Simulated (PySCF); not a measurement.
# C₈H₉N: a tour of settings, part 2 of 2

PySCF 2.14.0. Atoms count from 0. Earlier steps stand in the parts before.

### Step 4. Indirect couplings: PW91/def2-SVPD

What the job is given:

```
{"job": {"kind": "j", "xc": "PW91", "basis": "def2-SVPD", "scf": {"aux": "sto-3g", "max_cycle": 63}}, "charge": 0, "multiplicity": 1}
C     -0.069348     2.163192     0.205166
C     -0.417770     0.707647     0.097664
C     -1.749252     0.318807     0.165175
C     -2.120529    -1.010873     0.071125
C     -1.152134    -1.988349    -0.094426
C      0.175702    -1.623235    -0.164182
C      0.560333    -0.284352    -0.070201
C      1.982011     0.037755    -0.151615
N      2.841144    -0.874924    -0.304001
H      0.443489     2.506617    -0.692786
H      0.581524     2.344734     1.059977
H     -0.969830     2.759874     0.331358
H     -2.512335     1.073989     0.293710
H     -3.165055    -1.281671     0.127016
H     -1.435246    -3.027576    -0.168909
H      0.954778    -2.357700    -0.293229
H      2.236945     1.101726    -0.072648
H      3.806815    -0.559344    -0.350851
```

With the program's defaults for keys left out, this is: PW91/def2-SVPD indirect spin-spin coupling, non-relativistic, gas phase.

Output:

```text
final grid: 149008 points
cycle   1  E = -371.7063102261  dE =  5.108e-01  |g| = 3.720e-01  |ddm| = 3.152e+01
cycle   2  E = -371.7027121916  dE =  3.598e-03  |g| = 4.220e-01  |ddm| = 9.339e+00
cycle   3  E = -371.7341565696  dE = -3.144e-02  |g| = 2.363e-01  |ddm| = 3.298e+00
cycle   4  E = -371.7475932448  dE = -1.344e-02  |g| = 7.366e-02  |ddm| = 1.804e+00
cycle   5  E = -371.7491468656  dE = -1.554e-03  |g| = 1.770e-02  |ddm| = 5.951e-01
cycle   6  E = -371.7492197152  dE = -7.285e-05  |g| = 7.700e-03  |ddm| = 1.497e-01
cycle   7  E = -371.7492357945  dE = -1.608e-05  |g| = 2.579e-03  |ddm| = 5.221e-02
cycle   8  E = -371.7492376837  dE = -1.889e-06  |g| = 5.886e-04  |ddm| = 1.531e-02
cycle   9  E = -371.7492377718  dE = -8.816e-08  |g| = 2.261e-04  |ddm| = 5.334e-03
cycle  10  E = -371.7492377847  dE = -1.286e-08  |g| = 5.764e-05  |ddm| = 1.254e-03
cycle  11  E = -371.7492377851  dE = -4.251e-10  |g| = 4.133e-05  |ddm| = 4.919e-04
cycle  12  E = -371.7492377856  dE = -4.961e-10  |g| = 1.083e-05  |ddm| = 2.637e-04
converged SCF energy = -371.7492377856

Indirect spin-spin couplings (Hz)
  i      j    bonds     total        FC       PSO       DSO        SD
  0 C    9 H    1    174.410   173.693     0.082     0.635         -
  0 C   10 H    1    174.473   173.756     0.082     0.635         -
  0 C   11 H    1    180.813   180.085     0.123     0.606         -
  0 C   12 H    3      4.092     4.106    -0.077     0.063         -
  0 C   13 H    4      1.112     1.199     0.213    -0.301         -
  0 C   14 H    5      0.248     0.348     0.224    -0.324         -
  0 C   15 H    4      1.194     1.281     0.238    -0.326         -
  0 C   16 H    4      0.325     0.172    -0.261     0.413         -
  1 C    9 H    2     -3.470    -3.453    -0.006    -0.011         -
  1 C   10 H    2     -3.468    -3.450    -0.005    -0.012         -
  1 C   11 H    2     -1.923    -1.774    -0.102    -0.046         -
  1 C   12 H    2      1.115     2.171    -0.829    -0.227         -
  1 C   13 H    3      7.675     7.902     0.227    -0.453         -
  1 C   14 H    4     -1.564    -1.389     0.221    -0.396         -
  1 C   15 H    3      7.621     7.882     0.172    -0.433         -
  1 C   16 H    3      1.416     1.510    -0.273     0.179         -
  1 C   17 H    4      1.085     1.126     0.285    -0.326         -
  2 C    9 H    3      4.140     4.271     0.141    -0.272         -
  2 C   10 H    3      4.149     4.280     0.141    -0.273         -
  2 C   11 H    3      3.883     3.983    -0.292     0.192         -
  2 C   12 H    1    206.156   205.126     0.152     0.878         -
  2 C   13 H    2     -0.492     0.550    -0.700    -0.343         -
  2 C   14 H    3      9.150     9.381     0.277    -0.507         -
  2 C   15 H    4     -1.440    -1.299     0.282    -0.423         -
  2 C   16 H    4     -0.442    -0.377     0.172    -0.237         -
  2 C   17 H    5      1.180     1.268     0.211    -0.299         -
  3 C    9 H    4     -0.179    -0.088     0.185    -0.277         -
  3 C   10 H    4     -0.173    -0.081     0.185    -0.277         -
  3 C   11 H    4      0.175     0.228     0.156    -0.209         -
  3 C   12 H    2      0.045     1.068    -0.697    -0.327         -
  3 C   13 H    1    207.208   206.210     0.218     0.779         -
  3 C   14 H    2      0.501     1.518    -0.651    -0.365         -
  3 C   15 H    3     10.581    10.804     0.272    -0.495         -
  3 C   17 H    6     -0.402    -0.289     0.174    -0.287         -
  4 C    9 H    5      1.195     1.283     0.153    -0.241         -
  4 C   10 H    5      1.191     1.280     0.153    -0.242         -
  4 C   12 H    3      9.836    10.066     0.272    -0.503         -
  4 C   13 H    2      0.340     1.351    -0.648    -0.363         -
  4 C   14 H    1    210.172   209.155     0.232     0.785         -
  4 C   15 H    2     -0.294     0.721    -0.679    -0.337         -
  4 C   16 H    4      1.504     1.597     0.240    -0.332         -
  5 C    9 H    4     -1.180    -1.107     0.154    -0.227         -
  5 C   10 H    4     -1.177    -1.104     0.154    -0.227         -
  5 C   11 H    4      1.295     1.399     0.207    -0.312         -
  5 C   12 H    4     -1.573    -1.422     0.276    -0.427         -
  5 C   13 H    3      9.205     9.430     0.278    -0.504         -
  5 C   14 H    2     -0.189     0.890    -0.737    -0.342         -
  5 C   15 H    1    215.638   214.785    -0.063     0.916         -
  5 C   16 H    3      4.201     4.353     0.273    -0.425         -
  6 C    9 H    3      1.714     1.810    -0.151     0.055         -
  6 C   10 H    3      1.723     1.819    -0.152     0.056         -
  6 C   11 H    3      7.646     7.789     0.225    -0.368         -
  6 C   12 H    3      8.421     8.668     0.188    -0.435         -
  6 C   13 H    4     -1.538    -1.373     0.219    -0.384         -
  6 C   14 H    3      8.214     8.432     0.220    -0.437         -
  6 C   15 H    2     -1.075    -0.079    -0.855    -0.141         -
  6 C   16 H    2      9.537     9.930    -0.335    -0.058         -
  6 C   17 H    3     20.041    20.401     0.196    -0.556         -
  7 C    9 H    4     -0.409    -0.446    -0.219     0.255         -
  7 C   10 H    4     -0.397    -0.433    -0.219     0.256         -
  7 C   11 H    4      0.354     0.449     0.154    -0.249         -
  7 C   12 H    4      1.397     1.490     0.193    -0.286         -
  7 C   13 H    5      0.395     0.497     0.200    -0.303         -
  7 C   14 H    4      1.583     1.663     0.217    -0.296         -
  7 C   15 H    3      3.260     3.399    -0.205     0.066         -
  7 C   16 H    1    182.198   181.482    -0.236     0.951         -
  7 C   17 H    2    -11.178    -8.911    -1.555    -0.712         -
  8 N    9 H    5     -0.207    -0.232    -0.040     0.065         -
  8 N   10 H    5     -0.206    -0.231    -0.040     0.065         -
  8 N   12 H    5     -0.493    -0.543    -0.070     0.120         -
  8 N   13 H    6      0.253     0.208    -0.059     0.104         -
  8 N   15 H    4      0.511     0.587     0.096    -0.172         -
  8 N   16 H    2      1.230     0.090     0.878     0.261         -
  8 N   17 H    1    -49.241   -47.662    -1.310    -0.269         -
  9 H   10 H    2     -9.808    -9.275     1.934    -2.467         -
  9 H   11 H    2    -11.434   -10.866     1.985    -2.553         -
  9 H   12 H    4     -0.824    -0.546     0.721    -0.999         -
  9 H   13 H    5      0.150     0.495     0.835    -1.180         -
  9 H   14 H    6     -1.004    -0.660     0.793    -1.136         -
  9 H   15 H    5     -0.185     0.117     0.741    -1.043         -
  9 H   16 H    5      0.765     0.104    -1.602     2.263         -
  9 H   17 H    6     -0.247    -0.131     0.316    -0.432         -
 10 H   11 H    2    -11.451   -10.884     1.985    -2.552         -
 10 H   12 H    4     -0.821    -0.542     0.723    -1.003         -
 10 H   13 H    5      0.151     0.496     0.835    -1.180         -
 10 H   14 H    6     -1.002    -0.658     0.793    -1.137         -
 10 H   15 H    5     -0.186     0.116     0.741    -1.043         -
 10 H   16 H    5      0.767     0.105    -1.606     2.268         -
 10 H   17 H    6     -0.245    -0.128     0.316    -0.432         -
 11 H   12 H    4      0.616    -0.002    -1.433     2.051         -
 11 H   13 H    5     -0.219    -0.015     0.555    -0.760         -
 11 H   14 H    6     -0.358    -0.009     0.810    -1.158         -
 11 H   15 H    5      0.329     0.739     0.980    -1.390         -
 11 H   17 H    6     -0.156     0.145     0.765    -1.065         -
 12 H   13 H    3      6.075     6.284     0.208    -0.417         -
 12 H   14 H    4      1.978     2.578     1.289    -1.889         -
 12 H   15 H    5     -0.230     0.374     1.263    -1.867         -
 12 H   16 H    5     -0.310    -0.042     0.708    -0.976         -
 13 H   14 H    3      5.630     5.874     0.330    -0.574         -
 13 H   15 H    4      2.147     2.746     1.272    -1.872         -
 13 H   16 H    6     -0.429    -0.067     0.830    -1.192         -
 14 H   15 H    3      6.577     6.800     0.228    -0.451         -
 14 H   16 H    5      0.643     1.059     0.963    -1.379         -
 14 H   17 H    6     -0.282     0.044     0.792    -1.117         -
 15 H   16 H    4     -0.925    -0.311     1.198    -1.812         -
 15 H   17 H    5     -0.349     0.103     0.979    -1.431         -
 16 H   17 H    3     20.563    21.208     0.024    -0.669         -
```

Wall time 1.9 min (1 thread, shared host).

The run ended normally, but its values are not to be used for the molecule: the fitting basis sto-3g is not made for Coulomb and exchange fitting here. Its HOMO lies at -4.92 eV, against -4.85 eV in step 3 (PBE0/STO-3G), a different level, so the two don't compare directly.

### Step 5. Excited states and response: PBE00/6-31G

Settings changed since step 4:

```diff
@@ -1,2 +1,2 @@
-{"job": {"kind": "j", "xc": "PW91", "basis": "def2-SVPD", "scf": {"aux": "sto-3g", "max_cycle": 63}}, "charge": 0, "multiplicity": 1}
+{"job": {"kind": "uv", "xc": "PBE00", "basis": "6-31G", "nstates": 3, "ntriplets": 5, "tda": true, "scf": {"conv": 0.01, "max_cycle": 76}}, "charge": 2, "multiplicity": 1}
 C     -0.069348     2.163192     0.205166
```

Method: PBE00/6-31G.

Output:

```text
KeyError: "LibXCFunctional: name 'PBE00' not found."
```

It took 0.8 s on 1 thread, shared host.

**What went wrong.** No functional is called PBE00: the name is misspelt. Cure: type the name correctly.

### Step 6. Summary of results

This closing draws on all 2 parts.

| quantity | value |
| --- | --- |
| 13C shifts against TMS (WP04/def2-SVP) | 155.2, 135.3, 131.7, 125.7, 124.6, 124.0, 120.9, 21.1 ppm |
| 1H shifts against TMS (WP04/def2-SVP, means over atoms taken as alike) | 10.51, 8.66, 8.57, 7.04, 7.02, 6.88, 2.37 ppm |
| 15N shifts against NH3 (WP04/def2-SVP) | 312.2 ppm |
| largest coupling of the table (PBE0/STO-3G) | 1J(C,H) C5–H15, 131.3 Hz |
| property runs in this session | 4, of which 1 failed and 2 gave unsound results |

What this shows: Single values in the summary come from the first run of each kind that ended normally (WP04/def2-SVP; PBE0/STO-3G), which need not be the best level. A minimal basis gives no usable values, so read them as a test of settings alone. At WP04/def2-SVP: The widest tensor belongs to N8: span 619 ppm, with a paramagnetic part of -367 ppm. NICS(1)zz of -25 ppm above the planar ring from C1 marks a diatropic (aromatic) ring current. In the run at PBE0/STO-3G, the largest coupling of the table is C5–H15, 131.3 Hz, of which the Fermi-contact term gives 130.6 Hz. Couplings across rotatable bonds belong to this one conformer; where others are populated, the observed values are averages. Couplings from bases without tight functions are rough.
